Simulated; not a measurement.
# GeH₆S (built from SMILES S.[GeH4]): a barrier at many levels of theory

Aim: the barrier and energy of one elementary step (Ge1–S7 formed, H2–H6 formed, Ge1–H2 broken, H6–S7 broken) from LDA up to coupled cluster, on fixed structures, to see where each rung fails.

Program: an electronic-structure code, Gaussian basis. Level of theory: single points in def2-TZVPP on PBE0-D4/def2-TZVP structures. These are calculated values, not measurements.

Levels: SPW92, PBE-D4, BLYP-D4, r2SCAN-D4, B97M-V, PBE0-D4, B3LYP-D4, r2SCAN0-D4, BHLYP-D4, CAM-B3LYP-D4, wB97X-V, wB97M-V, B2PLYP, PBE-QIDH, RPA on PBE, Hartree-Fock, MP2, CCSD, CCSD(T). The reference is CCSD(T) at the basis limit, from triple and quadruple zeta. Zero-point energies come from PBE0-D4 vibrations.

Correlated methods freeze the cores. Filled d shells of the heavier atoms are correlated. B3LYP uses VWN-RPA correlation. B2PLYP carries no dispersion term here.

81 further runs of the same task are left out: 1 that didn't finish, 80 set aside as unsound or not needed.

### 1 Start, saddle and end, as given

Charge 0, multiplicity 1. The folders r, ts and p hold the start, the saddle and the end; their coordinates stand in the first inputs.

| pair | r (Å) | ts (Å) | p (Å) |
| --- | --- | --- | --- |
| Ge1–S7 | 3.870 | 2.646 | 2.225 |
| H2–H6 | 3.242 | 0.980 | 0.748 |
| Ge1–H2 | 1.535 | 1.834 | 3.947 |
| H6–S7 | 1.342 | 1.692 | 3.147 |

### 2 SPW92/def2-TZVPP

r/in.yaml reads:

```yaml
crystal:
  periodic: [false, false, false]
  atoms:
    - {symbol: Ge, position_ang: [-0.966698, -0.872472, -0.598248]}
    - {symbol: H, position_ang: [0.426126, -0.764110, -1.234221]}
    - {symbol: H, position_ang: [-1.863160, -1.728082, -1.508880]}
    - {symbol: H, position_ang: [-1.580886, 0.526310, -0.461485]}
    - {symbol: H, position_ang: [-0.860474, -1.536884, 0.778534]}
    - {symbol: H, position_ang: [2.353276, 0.774400, 0.870362]}
    - {symbol: S, position_ang: [1.355072, 1.347392, 1.559488]}
    - {symbol: H, position_ang: [1.136844, 2.253547, 0.594549]}
basis:
  gaussian: {orbitals: def2-TZVPP}
hamiltonian: {xc: lda}
```

ts/in.yaml reads:

```yaml
crystal:
  periodic: [false, false, false]
  atoms:
    - {symbol: Ge, position_ang: [-0.710170, -0.449758, -0.143040]}
    - {symbol: H, position_ang: [1.012653, -0.712616, -0.715612]}
    - {symbol: H, position_ang: [-1.042268, -0.994688, -1.558239]}
    - {symbol: H, position_ang: [-1.736412, 0.679285, 0.085526]}
    - {symbol: H, position_ang: [-0.721462, -1.546396, 0.919218]}
    - {symbol: H, position_ang: [1.266628, -0.068655, -0.021420]}
    - {symbol: S, position_ang: [0.988833, 1.074977, 1.194682]}
    - {symbol: H, position_ang: [0.942297, 2.017952, 0.238984]}
basis:
  gaussian: {orbitals: def2-TZVPP}
hamiltonian: {xc: lda}
```

p/in.yaml reads:

```yaml
crystal:
  periodic: [false, false, false]
  atoms:
    - {symbol: Ge, position_ang: [-1.101396, -0.039051, 0.243378]}
    - {symbol: H, position_ang: [2.314848, -1.447007, -1.144822]}
    - {symbol: H, position_ang: [-0.822420, -0.336654, -1.237307]}
    - {symbol: H, position_ang: [-2.427881, 0.723121, 0.384615]}
    - {symbol: H, position_ang: [-1.132084, -1.334620, 1.061249]}
    - {symbol: H, position_ang: [2.165740, -0.878602, -0.682293]}
    - {symbol: S, position_ang: [0.565923, 1.146316, 1.119600]}
    - {symbol: H, position_ang: [0.437372, 2.166597, 0.255679]}
basis:
  gaussian: {orbitals: def2-TZVPP}
hamiltonian: {xc: lda}
```

Each run has its own folder and the same command.

Run with:

```console
$ dft run in.yaml --threads 2 --pin off --events-out ev --progress --plain --max-ram 4352MiB
```

After this run come: PBE-D4/def2-TZVPP; BLYP-D4/def2-TZVPP; r2SCAN-D4/def2-TZVPP; B97M-V/def2-TZVPP; PBE0-D4/def2-TZVPP; B3LYP-D4/def2-TZVPP; r2SCAN0-D4/def2-TZVPP; BHLYP-D4/def2-TZVPP; CAM-B3LYP-D4/def2-TZVPP; wB97X-V/def2-TZVPP; wB97M-V/def2-TZVPP; B2PLYP/def2-TZVPP; PBE-QIDH/def2-TZVPP; RPA on PBE/def2-TZVPP; CCSD(T)/def2-TZVPP; MP2/def2-QZVPP; Vibrations of the start structure; Vibrations of the end structure.

Q: Predict the outcome of this session. Wanted: barrier, CCSD(T)/CBS; reverse barrier, CCSD(T)/CBS; step energy, CCSD(T)/CBS; barrier with zero-point energy; step energy with zero-point energy; imaginary mode at the saddle; largest T1 diagnostic.

**Answer**, as computed:

```
                          quantity       value
              barrier, CCSD(T)/CBS    2.483 eV
      reverse barrier, CCSD(T)/CBS    2.691 eV
          step energy, CCSD(T)/CBS   -0.208 eV
    barrier with zero-point energy    2.439 eV
step energy with zero-point energy   -0.258 eV
      imaginary mode at the saddle  1423i cm⁻¹
             largest T1 diagnostic       0.014
```

**Reading.** CAM-B3LYP-D4 is the best functional here (+0.016 eV from CCSD(T)/CBS); SPW92 is the worst (-0.745 eV). By rung, the mean size of the error is: LDA 0.745, GGA 0.449, meta-GGA 0.266, hybrid 0.188, range-separated hybrid 0.029, double hybrid 0.070 eV. PBE-D4 gives a barrier 0.537 eV too low, outside chemical accuracy (1 kcal/mol, 0.043 eV). Every functional without exact exchange puts the barrier too low, the usual mark of self-interaction error, which favours the spread-out density of a saddle. The barrier rises with the share of exact exchange, from BLYP-D4 through B3LYP-D4 to BHLYP-D4 (-0.360, -0.172, +0.099 eV). Hartree-Fock, with no correlation, is off by +0.683 eV. Zero-point motion lowers the barrier by 0.044 eV.

Run times: 136 of the runs behind this (inputs of 2 to 8 atoms) took 0.1 to 62 s of wall time each (median 2 s), on 2 threads (processor not recorded). For example: CCSD(T)/def2-QZVPP (2 runs, 2 to 3 atoms), 0.15 to 1.8 s each; PBE0-D4/def2-TZVP relaxation (4 runs, 2 to 6 atoms), 0.15 to 8 s each; B3LYP-D4/def2-TZVPP (7 runs, 2 to 8 atoms), 0.1 to 2.5 s each; wB97X-V/def2-TZVPP (7 runs, 2 to 8 atoms), 0.2 to 7 s each; MP2/def2-QZVPP (5 runs, 5 to 8 atoms), 2.7 to 14 s each; PBE0-D4/def2-TZVP (2 runs, 8 atoms), 27 to 45 s each. The times give a sense of scale, and aren't a controlled comparison. The program was a development build.
